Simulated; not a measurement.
# Cd2S: properties of a relaxed candidate, part 2 of 2

The task, for Cd2S: see whether it has a gap, which orbitals make up the states near it and how charge is shared, tighten the relaxation, compute its phonons and get the carriers' masses.

DFT PBE, scalar-relativistic, plane waves, PAW. The steps go on from the part before.

### 4 Force constants and dispersion

Contents of input.yaml:

```yaml
crystal:
  lattice:
    - [3.5392922082, -1.929989426, -0.0532688858]
    - [3.5392922082, 1.929989426, -0.0532688858]
    - [-0.6070828384, 0.0, 5.9125607334]
  atoms:
    - { symbol: Cd, position: [0.5148965513, 0.5148965513, 0.4637364791] }
    - { symbol: Cd, position: [0.4082917621, 0.4082917621, 0.0125807378] }
    - { symbol: S, position: [0.0767725334, 0.0767725334, 0.7736827832] }
basis:
  ecutwfc: 420
kpoints:
  mp_grid: { grid: [10, 10, 6] }
hamiltonian:
  xc: pbe
scf:
  occupations: { method: fixed }
output:
  eigenvalues: true
phonons:
  method: dfpt
  dielectric: true
  rigid_motions: translations
  eigenvectors: true
  qmesh: [2, 2, 1]
  temperatures: { t_max: 1000, t_step: 100 }
  qpath:
    path:
      - [[0.0, 0.0, 0.0], [-0.3253555, 0.3253555, 0.0]]
      - [[0.3253555, 0.6746445, 0.0], [0.5, 0.5, 0.0], [0.0, 0.0, 0.0], [0.5, 0.5, -0.5], [0.31484534, 0.68515466, -0.5]]
      - [[-0.31484534, 0.31484534, -0.5], [0.0, 0.0, -0.5], [0.0, 0.0, 0.0]]
      - [[0.0, 0.5, -0.5], [0.0, 0.0, 0.0], [0.0, 0.5, 0.0]]
    npoints: 8
```

Started as:

```
dft run input.yaml --threads 1 --pin off --max-ram 2560MiB --backend cpu --events-out ev --progress --plain --runs-dir out
```

The log of the run:

```text
Warning: phonons: the dynamical matrix that this run interpolates holds no multipole term above the dipole-dipole one, and a site of this crystal is no centre of inversion, so its interpolated transverse optical and acoustic branches and sound speeds can stay off near Gamma, and the density of states and the thermodynamics with them. What a run solves at a wave vector of phonons.qpoints, Gamma apart, where the deck admits one, is free of this, and under fd what a larger phonons.supercell samples
Warning: RAYON_NUM_THREADS=1 ignored (pool sized by the plan → 1); use --threads N
Engine: dft, x86_64-unknown-linux-gnu
Pseudopotentials: kind: paw
Pseudopotential: Cd, paw, valence charge 20, recommended cutoff 420 eV (normal), Cd.paw
Pseudopotential: S, paw, valence charge 6, recommended cutoff 420 eV (normal), S.paw
Functional definition: PBE
  parameter kappa = 0.804
  parameter beta = 0.06672455060314922
  exchange = pbe_x(kappa = kappa, mu = beta*pi^2/3)
  correlation = pbe_c(beta = beta)
Crystal: 3 atoms, lattice volume = 80.650 Å³
Basis set: ecut = 420 eV, 1609 PW (Γ), exchange–correlation on 54×54×80 points (8 copies of the dense FFT grid, shifted against one another)
Bands: 28, of which v1, the nominal top of the filled ones, is band 23 counted from 1 (22 counted from 0)
Symmetry: 2 space group operations
k-points: 304 of 600 (irreducible under 1 space group operation, time reversal used)
Non-local potential: Cd, projectors of the file, l = 0: 3, l = 1: 2, l = 2: 2, l = 3: 1
Non-local potential: S, projectors of the file, l = 0: 2, l = 1: 2, l = 2: 2
PAW form: soft (Blöchl's): semilocal exchange-correlation on the pseudo side does not see the compensation charge
PAW one-centre angular grid: Cd, 590 points (default); XC on 64 Gauss nodes
PAW one-centre angular grid: S, 110 points (default); XC on 64 Gauss nodes
Initial density: superposition of atomic densities (neutral atoms: chi_scale 0, normalization atom), corrected by the library's trained network
Initial wavefunctions: pseudopotential atomic-orbital guess
Functional: x = pbe(κ = 0.804, μ = 0.2195149727645171), c = pbe(β = 0.06672455060314922)
SCF iter   1: F=—  HF=-17411.847354 eV  |F-HF|=—  |Δ(HF+E_count)|=         —  Δρ=2.00e-3  dr2=3.66e-3  ethr=1.77e-3  ⟨swp⟩=4.9  Hψ=29383  notcnv=0  defer=905
preconditioner: auto → Resta (q_TF=auto, 2.485 Å⁻¹)  ε∞=5.0  [insulator: Δε(μ)=0.245 eV  Ē_g=11.296 eV  n_scr=22 (ndim 8)  ℏωp=22.6 eV  f_vac=0.081  ε∞_Penn≈5.0]
SCF iter   2: F=—  HF=-17411.848105 eV  |F-HF|=—  |Δ(HF+E_count)|=   7.51e-4  Δρ=1.16e-3  dr2=1.25e-3  ethr=7.96e-6  ⟨swp⟩=2.5  Hψ=15892  notcnv=0  defer=912
SCF iter   3: F=—  HF=-17411.848082 eV  |F-HF|=—  |Δ(HF+E_count)|=   2.34e-5  Δρ=2.95e-4  dr2=1.29e-4  ethr=2.73e-6  ⟨swp⟩=2.0  Hψ=10098  notcnv=0  defer=912
SCF iter   4: F=—  HF=-17411.848080 eV  |F-HF|=—  |Δ(HF+E_count)|=   1.87e-6  Δρ=1.05e-4  dr2=1.36e-5  ethr=2.80e-7  ⟨swp⟩=2.0  Hψ=12464  notcnv=0  defer=494
SCF iter   5: F=—  HF=-17411.848087 eV  |F-HF|=—  |Δ(HF+E_count)|=   7.22e-6  Δρ=4.58e-5  dr2=1.53e-6  ethr=2.96e-8  ⟨swp⟩=2.0  Hψ=12768  notcnv=0  defer=306
SCF iter   6: F=—  HF=-17411.848109 eV  |F-HF|=—  |Δ(HF+E_count)|=   2.26e-5  Δρ=1.31e-5  dr2=1.91e-7  ethr=3.32e-9  ⟨swp⟩=2.0  Hψ=14592  notcnv=0  defer=304
SCF iter   7: F=—  HF=-17411.848110 eV  |F-HF|=—  |Δ(HF+E_count)|=   1.28e-7  Δρ=4.27e-6  dr2=1.78e-8  ethr=4.15e-10  ⟨swp⟩=2.0  Hψ=12626  notcnv=0  defer=304
SCF iter   8: F=—  HF=-17411.848110 eV  |F-HF|=—  |Δ(HF+E_count)|=   2.29e-8  Δρ=1.19e-6  dr2=1.61e-9  ethr=3.88e-11  ⟨swp⟩=2.0  Hψ=12681  notcnv=0  defer=304
SCF iter   9: F=—  HF=-17411.848110 eV  |F-HF|=—  |Δ(HF+E_count)|=   1.40e-9  Δρ=5.42e-7  dr2=2.11e-10  ethr=3.49e-12  ⟨swp⟩=2.0  Hψ=12490  notcnv=0  defer=304
SCF iter  10: F=-17411.848110 eV  HF=-17411.848110 eV  |F-HF|=1.46e-11  |Δ(HF+E_count)|=  7.64e-11  Δρ=2.80e-7  dr2=4.67e-11  ethr=1.00e-12  ⟨swp⟩=10.9  Hψ=48024  notcnv=0
SCF 1 converged in 10 iterations: F = -17411.848110 eV  dr2 = 4.67e-11
NSCF: frozen V_eff on 11 k-points
DFPT response loops at Γ: preconditioner auto → Resta (q_TF=auto, 2.485 Å⁻¹)  ε∞=15.3 (no band partly filled); β = 1.00, the filter's whole step (`scf.mixing.beta` (0.50) is not read by the response loops at its default; to damp them type it under 1.00, their step now; it binds the ground state too); Broyden in place of MSR1
the response loops of the zone centre start from zero, take more passes and end by a threshold: the memory limit or budget leaves too little room for the subspace of the ground state's own states beside the solves, or none could be made (phonons.method)
── the response to a field inside a basis, on 14×14×10 k-points: an SCF that follows is theirs, and a resumed run solves both again ──
── the response to a field inside a basis, on 14×14×10 k-points: an SCF that follows is theirs, and a resumed run solves both again ──
── the response to a field inside a basis, on 12×12×8 k-points: an SCF that follows is theirs, and a resumed run solves both again ──
Bands: 24, of which v1, the nominal top of the filled ones, is band 23 counted from 1 (22 counted from 0)
k-points: 312
Initial density: handed on by an earlier stage of this run
Initial wavefunctions: pseudopotential atomic-orbital guess (no wavefunctions were taken with the density)
Eigensolver: Dense (312 Hₖ)
SCF iter   1: F=—  HF=-17411.839860 eV  |F-HF|=—  |Δ(HF+E_count)|=         —  Δρ=2.40e-4  dr2=8.25e-6  ethr=1.00e-1
preconditioner: auto → Resta (q_TF=auto, 2.485 Å⁻¹)  ε∞=7.4  [insulator: Δε(μ)=0.434 eV  Ē_g=8.926 eV  n_scr=22 (ndim 8)  ℏωp=22.6 eV  f_vac=0.083  ε∞_Penn≈7.4]
SCF iter   2: F=—  HF=-17411.839867 eV  |F-HF|=—  |Δ(HF+E_count)|=   6.45e-6  Δρ=1.22e-4  dr2=2.78e-6  ethr=1.79e-8
SCF iter   3: F=—  HF=-17411.839870 eV  |F-HF|=—  |Δ(HF+E_count)|=   3.20e-6  Δρ=2.50e-5  dr2=1.42e-7  ethr=6.05e-9
SCF iter   4: F=-17411.839870 eV  HF=-17411.839870 eV  |F-HF|=6.27e-9  |Δ(HF+E_count)|=   1.06e-7  Δρ=3.70e-6  dr2=1.49e-8  ethr=3.08e-10
SCF 1 converged in 4 iterations: F = -17411.839870 eV  dr2 = 1.49e-8
DFPT response loops at Γ: preconditioner auto → Resta (q_TF=auto, 2.485 Å⁻¹)  ε∞=11.8 (no band partly filled); β = 1.00, the filter's whole step (`scf.mixing.beta` (0.50) is not read by the response loops at its default; to damp them type it under 1.00, their step now; it binds the ground state too); Broyden in place of MSR1
WARN: field response: inside a basis, on 12×12×8 points, memory doesn't hold the 14×14×10 that were asked: take ε∞, Z* and everything formed from them with what they may err, as stated (eps_inf_uncertainty, zstar_uncertainty_e), and compare with field_mesh: kpoints on a denser kpoints.mp_grid
WARN: field response: ε∞ stands inside a basis, on 12×12×8 points; the force constants stand on the 10×10×6 k-mesh, whose period is 7.79 times the interband length at k = (0.0000, 0.0000, -0.5000), direct gap 0.494 eV, under 14: take them and everything formed from them as unconverged, and compare with a denser kpoints.mp_grid
phonons.qmesh, q = [0.0000, -0.5000, 0.0000]: its response loops start from zero, take more passes and end by a threshold: the memory limit or budget leaves too little room for the subspace of the ground state's own states beside the solves, or none could be made (phonons.method)
NSCF: frozen V_eff on 172 k-points
NSCF: frozen V_eff on 608 k-points
DFPT response loops at q = (0, -0.5, 0) (fractional): preconditioner auto → Resta (q_TF=auto, 2.485 Å⁻¹)  ε∞=15.3 (no band partly filled); β = 1.00, the filter's whole step (`scf.mixing.beta` (0.50) is not read by the response loops at its default; to damp them type it under 1.00, their step now; it binds the ground state too); Broyden in place of MSR1
```

Wall time 37 min (1 thread of Intel Xeon Platinum 8259CL at 2.50GHz (Skylake/Cascade Lake), shared host).

Time ran out before the run ended; nothing from it is used below.

### 5 Zone-centre modes

input.yaml, as its differences from that of step 4:

```diff
@@ -24,10 +24 @@
   eigenvectors: true
-  qmesh: [2, 2, 1]
-  temperatures: { t_max: 1000, t_step: 100 }
-  qpath:
-    path:
-      - [[0.0, 0.0, 0.0], [-0.3253555, 0.3253555, 0.0]]
-      - [[0.3253555, 0.6746445, 0.0], [0.5, 0.5, 0.0], [0.0, 0.0, 0.0], [0.5, 0.5, -0.5], [0.31484534, 0.68515466, -0.5]]
-      - [[-0.31484534, 0.31484534, -0.5], [0.0, 0.0, -0.5], [0.0, 0.0, 0.0]]
-      - [[0.0, 0.5, -0.5], [0.0, 0.0, 0.0], [0.0, 0.5, 0.0]]
-    npoints: 8
```

Started as:

```
dft run input.yaml --threads 1 --pin off --max-ram 2560MiB --backend cpu --events-out ev --progress --plain --runs-dir out
```

The log of the run:

```text
Warning: RAYON_NUM_THREADS=1 ignored (pool sized by the plan → 1); use --threads N
Engine: dft, x86_64-unknown-linux-gnu
Pseudopotentials: kind: paw
Pseudopotential: Cd, paw, valence charge 20, recommended cutoff 420 eV (normal), Cd.paw
Pseudopotential: S, paw, valence charge 6, recommended cutoff 420 eV (normal), S.paw
Functional definition: PBE
  parameter kappa = 0.804
  parameter beta = 0.06672455060314922
  exchange = pbe_x(kappa = kappa, mu = beta*pi^2/3)
  correlation = pbe_c(beta = beta)
Crystal: 3 atoms, lattice volume = 80.650 Å³
Basis set: ecut = 420 eV, 1609 PW (Γ), exchange–correlation on 54×54×80 points (8 copies of the dense FFT grid, shifted against one another)
Bands: 28, of which v1, the nominal top of the filled ones, is band 23 counted from 1 (22 counted from 0)
Symmetry: 2 space group operations
k-points: 304 of 600 (irreducible under 1 space group operation, time reversal used)
Non-local potential: Cd, projectors of the file, l = 0: 3, l = 1: 2, l = 2: 2, l = 3: 1
Non-local potential: S, projectors of the file, l = 0: 2, l = 1: 2, l = 2: 2
PAW form: soft (Blöchl's): semilocal exchange-correlation on the pseudo side does not see the compensation charge
PAW one-centre angular grid: Cd, 590 points (default); XC on 64 Gauss nodes
PAW one-centre angular grid: S, 110 points (default); XC on 64 Gauss nodes
Initial density: superposition of atomic densities (neutral atoms: chi_scale 0, normalization atom), corrected by the library's trained network
Initial wavefunctions: pseudopotential atomic-orbital guess
Functional: x = pbe(κ = 0.804, μ = 0.2195149727645171), c = pbe(β = 0.06672455060314922)
SCF iter   1: F=—  HF=-17411.847354 eV  |F-HF|=—  |Δ(HF+E_count)|=         —  Δρ=2.00e-3  dr2=3.66e-3  ethr=1.77e-3  ⟨swp⟩=4.9  Hψ=29383  notcnv=0  defer=905
preconditioner: auto → Resta (q_TF=auto, 2.485 Å⁻¹)  ε∞=5.0  [insulator: Δε(μ)=0.245 eV  Ē_g=11.296 eV  n_scr=22 (ndim 8)  ℏωp=22.6 eV  f_vac=0.081  ε∞_Penn≈5.0]
SCF iter   2: F=—  HF=-17411.848105 eV  |F-HF|=—  |Δ(HF+E_count)|=   7.51e-4  Δρ=1.16e-3  dr2=1.25e-3  ethr=7.96e-6  ⟨swp⟩=2.5  Hψ=15892  notcnv=0  defer=912
SCF iter   3: F=—  HF=-17411.848082 eV  |F-HF|=—  |Δ(HF+E_count)|=   2.34e-5  Δρ=2.95e-4  dr2=1.29e-4  ethr=2.73e-6  ⟨swp⟩=2.0  Hψ=10098  notcnv=0  defer=912
SCF iter   4: F=—  HF=-17411.848080 eV  |F-HF|=—  |Δ(HF+E_count)|=   1.87e-6  Δρ=1.05e-4  dr2=1.36e-5  ethr=2.80e-7  ⟨swp⟩=2.0  Hψ=12464  notcnv=0  defer=494
SCF iter   5: F=—  HF=-17411.848087 eV  |F-HF|=—  |Δ(HF+E_count)|=   7.22e-6  Δρ=4.58e-5  dr2=1.53e-6  ethr=2.96e-8  ⟨swp⟩=2.0  Hψ=12768  notcnv=0  defer=306
SCF iter   6: F=—  HF=-17411.848109 eV  |F-HF|=—  |Δ(HF+E_count)|=   2.26e-5  Δρ=1.31e-5  dr2=1.91e-7  ethr=3.32e-9  ⟨swp⟩=2.0  Hψ=14592  notcnv=0  defer=304
SCF iter   7: F=—  HF=-17411.848110 eV  |F-HF|=—  |Δ(HF+E_count)|=   1.28e-7  Δρ=4.27e-6  dr2=1.78e-8  ethr=4.15e-10  ⟨swp⟩=2.0  Hψ=12626  notcnv=0  defer=304
SCF iter   8: F=—  HF=-17411.848110 eV  |F-HF|=—  |Δ(HF+E_count)|=   2.29e-8  Δρ=1.19e-6  dr2=1.61e-9  ethr=3.88e-11  ⟨swp⟩=2.0  Hψ=12681  notcnv=0  defer=304
SCF iter   9: F=—  HF=-17411.848110 eV  |F-HF|=—  |Δ(HF+E_count)|=   1.40e-9  Δρ=5.42e-7  dr2=2.11e-10  ethr=3.49e-12  ⟨swp⟩=2.0  Hψ=12490  notcnv=0  defer=304
SCF iter  10: F=-17411.848110 eV  HF=-17411.848110 eV  |F-HF|=1.46e-11  |Δ(HF+E_count)|=  7.64e-11  Δρ=2.80e-7  dr2=4.67e-11  ethr=1.00e-12  ⟨swp⟩=10.9  Hψ=48024  notcnv=0
SCF 1 converged in 10 iterations: F = -17411.848110 eV  dr2 = 4.67e-11
NSCF: frozen V_eff on 11 k-points
DFPT response loops at Γ: preconditioner auto → Resta (q_TF=auto, 2.485 Å⁻¹)  ε∞=15.3 (no band partly filled); β = 1.00, the filter's whole step (`scf.mixing.beta` (0.50) is not read by the response loops at its default; to damp them type it under 1.00, their step now; it binds the ground state too); Broyden in place of MSR1
the response loops of the zone centre start from zero, take more passes and end by a threshold: the memory limit or budget leaves too little room for the subspace of the ground state's own states beside the solves, or none could be made (phonons.method)
```

Run time: 12 min. Hardware: 1 thread of Intel Xeon Platinum 8259CL at 2.50GHz (Skylake/Cascade Lake), shared host.

The run hit its time limit, so its numbers aren't used.

### 6 Band edges anywhere in the zone

Contents of input.yaml:

```yaml
crystal:
  lattice:
    - [3.539366538, -1.9301070761, -0.0534588438]
    - [3.539366538, 1.9301070761, -0.0534588438]
    - [-0.6074250871, 0.0, 5.9117524604]
  atoms:
    - { symbol: Cd, position: [0.5151148216, 0.5151148216, 0.4637357666] }
    - { symbol: Cd, position: [0.40811595, 0.40811595, 0.0126074352] }
    - { symbol: S, position: [0.0767300752, 0.0767300752, 0.7736567983] }
basis:
  ecutwfc: 420
kpoints:
  mp_grid: { grid: [10, 10, 6] }
  band_path: { path: [VBM, CBM], npoints: 2 }
hamiltonian:
  xc: pbe
scf:
  occupations: { method: gaussian, width: 0.01 }
output:
  forces: false
  stress: false
  eigenvalues: true
checkpoint:
  read: start.run
  write: ck
  compress: false
  write_wavefunctions: false
  write_every: 100000
```

Started as:

```
dft run input.yaml --threads 1 --pin off --max-ram 2560MiB --backend cpu --events-out ev --progress --plain --runs-dir out
```

The log of the run (excerpt; [...] marks lines left out):

```text
[...]
SCF converged after 2 iterations
Free energy (F): -17411.848124 eV
[...]
E sigma→0 (E₀):  -17411.848124 eV
Fermi energy:    7.987717 eV
[...]
--- Band table (eV; the first three rows and the last of 172) ---
  k-point 0: bands = ["-94.1318", "-94.0626", "-55.2445", "-55.1791", "-55.1659", "-55.1360", "-55.1258", "-55.0983", "-4.8393", "-0.6274", "-0.3535", "-0.2688", "-0.1372", "-0.0752", "-0.0301", "0.0031", "0.1321", "0.2580", "0.2842", "4.0485", "4.3970", "6.8491", "6.8540", "10.6763", [...]
[...]
```

Run time: 54 s. Hardware: 1 thread of Intel Xeon Platinum 8259CL at 2.50GHz (Skylake/Cascade Lake), shared host; peak memory 0.58 GiB.

start.run is the saved state of the run that this one goes on from.

### 7 Levels beside the edges

input.yaml, as its differences from that of step 6:

```diff
@@ -13,3 +13,2 @@
   mp_grid: { grid: [10, 10, 6] }
-  band_path: { path: [VBM, CBM], npoints: 2 }
 hamiltonian:
@@ -22,2 +21,35 @@
   eigenvalues: true
+  eigenstates:
+    kpoints:
+      - [0.3125, -0.315104, 0.0]
+      - [0.323766154, -0.303837846, -0.001933494]
+      - [0.301233846, -0.326370154, 0.001933494]
+      - [0.306356278, -0.308960278, 0.0]
+      - [0.318643722, -0.321247722, 0.0]
+      - [0.312329835, -0.315274165, 0.018817693]
+      - [0.312670165, -0.314933835, -0.018817693]
+      - [0.316122106, -0.302793359, -0.001367187]
+      - [0.308877894, -0.327414641, 0.001367187]
+      - [0.320346049, -0.307257951, 0.011938931]
+      - [0.304653951, -0.322950049, -0.011938931]
+      - [0.308035408, -0.310880057, 0.013306118]
+      - [0.316964592, -0.319327943, -0.013306118]
+      - [0.315359193, -0.305150649, 0.009748097]
+      - [0.309640807, -0.325057351, -0.009748097]
+      - [0.0, 0.0, 0.5]
+      - [0.011266154, 0.011266154, 0.498066506]
+      - [-0.011266154, -0.011266154, 0.501933494]
+      - [-0.006143722, 0.006143722, 0.5]
+      - [0.006143722, -0.006143722, 0.5]
+      - [-0.000170165, -0.000170165, 0.518817693]
+      - [0.000170165, 0.000170165, 0.481182307]
+      - [0.003622106, 0.012310641, 0.498632813]
+      - [-0.003622106, -0.012310641, 0.501367187]
+      - [0.007846049, 0.007846049, 0.511938931]
+      - [-0.007846049, -0.007846049, 0.488061069]
+      - [-0.004464592, 0.004223943, 0.513306118]
+      - [0.004464592, -0.004223943, 0.486693882]
+      - [0.002859193, 0.009953351, 0.509748097]
+      - [-0.002859193, -0.009953351, 0.490251903]
+    e_range: [-1.736289, 1.736289]
 checkpoint:
```

Started as:

```
dft run input.yaml --threads 1 --pin off --max-ram 2560MiB --backend cpu --events-out ev --progress --plain --runs-dir out
```

The log of the run (excerpt; [...] marks lines left out):

```text
Warning: checkpoint.read: basis.xc_grid differs: saved 2, current 1 (points along each axis for each point of the dense box; where the key is left out runs that use forces, runs that use the stress, dielectric runs by a finite field, finite-displacement phonons, runs of [...]
Warning: RAYON_NUM_THREADS=1 ignored (pool sized by the plan → 1); use --threads N
[...]
Pseudopotentials: kind: paw
Pseudopotential: Cd, paw, valence charge 20, recommended cutoff 420 eV (normal), Cd.paw
Pseudopotential: S, paw, valence charge 6, recommended cutoff 420 eV (normal), S.paw
Functional definition: PBE
[...]
Crystal: 3 atoms, lattice volume = 80.645 Å³
Basis set: ecut = 420 eV, 1609 PW (Γ)
Bands: 28, of which v1, the nominal top of the filled ones, is band 23 counted from 1 (22 counted from 0)
Symmetry: 2 space group operations
Space group: Cm (ITA 8), of the structure as read, at distance tolerance 4.3e-5 Å
k-points: 172 of 600 (time reversal used)
[...]
SCF iter   1: F=—  HF=-17411.848124 eV  |F-HF|=—  |Δ(HF+E_count)|=         —  Δρ=3.76e-6  dr2=1.35e-8  ethr=9.94e-8  ⟨swp⟩=3.1  Hψ=32903  notcnv=0
[...]
SCF iter   2: F=-17411.848124 eV  HF=-17411.848124 eV  |F-HF|=9.84e-9  |Δ(HF+E_count)|=   1.34e-8  Δρ=2.47e-6  dr2=7.07e-9  ethr=2.94e-11  ⟨swp⟩=4.5  Hψ=13856  notcnv=0
[...]
NSCF: frozen V_eff on 30 k-points
SCF converged after 2 iterations
Free energy (F): -17411.848124 eV
[...]
E sigma→0 (E₀):  -17411.848124 eV
Fermi energy:    7.987717 eV
[...]
--- Band table (eV; the first three rows and the last of 172) ---
  k-point 0: bands = ["-94.1318", "-94.0626", "-55.2445", "-55.1791", "-55.1659", "-55.1360", "-55.1258", "-55.0983", "-4.8393", "-0.6274", "-0.3535", "-0.2688", "-0.1372", "-0.0752", "-0.0301", "0.0031", "0.1321", "0.2580", "0.2842", "4.0485", "4.3970", "6.8491", "6.8540", "10.6763", [...]
[...]
```

It took 27 s on 1 thread of Intel Xeon Platinum 8259CL at 2.50GHz (Skylake/Cascade Lake), shared host; peak memory 0.58 GiB.

The search puts the valence top at k = (0.312, -0.315, 0.000) and the conduction bottom at (0.000, 0.000, 0.500), 0.24 eV apart.

Curvature masses (electron masses; step 0.02 1/Å; n/a where the band is flat or the point is no extremum):

```tsv
carrier	band	x	y	z	[110]	[101]	[011]	[111]
hole	23	0.74	0.34	0.18	0.46	0.34	0.24	0.34
electron	24	0.17	0.12	0.04	0.14	0.06	0.06	0.07
```

### 8 What came out

The summary covers parts 1 to 2.

```
                                     quantity                                          value
                                          gap                  0.25 eV, indirect on the path
                                Bader charges                   Cd +0.39 to +0.52, S -0.91 e
                            gap over the zone                              0.24 eV, indirect
valence top, conduction bottom (fractional k)  (0.312, -0.315, 0.000), (0.000, 0.000, 0.500)
                                  hole masses   0.18 to 0.74 m0 along the directions sampled
                              electron masses   0.04 to 0.17 m0 along the directions sampled
```

What this shows: The gap is 0.25 eV, with the valence top between Γ and C and the conduction bottom at A on the path. Of the projected weight, the top eV of the valence band is Cd 5s (51 %) and S 3p (46 %). By Bader's charges (0.9 e at most) the bonding is polar. The curvatures give 0.04 to 0.17 m0 for electrons and 0.18 to 0.74 m0 for holes. These cover the sampled directions only. With so small a gap the bands are far from parabolic, so the masses hold only very near the edge.
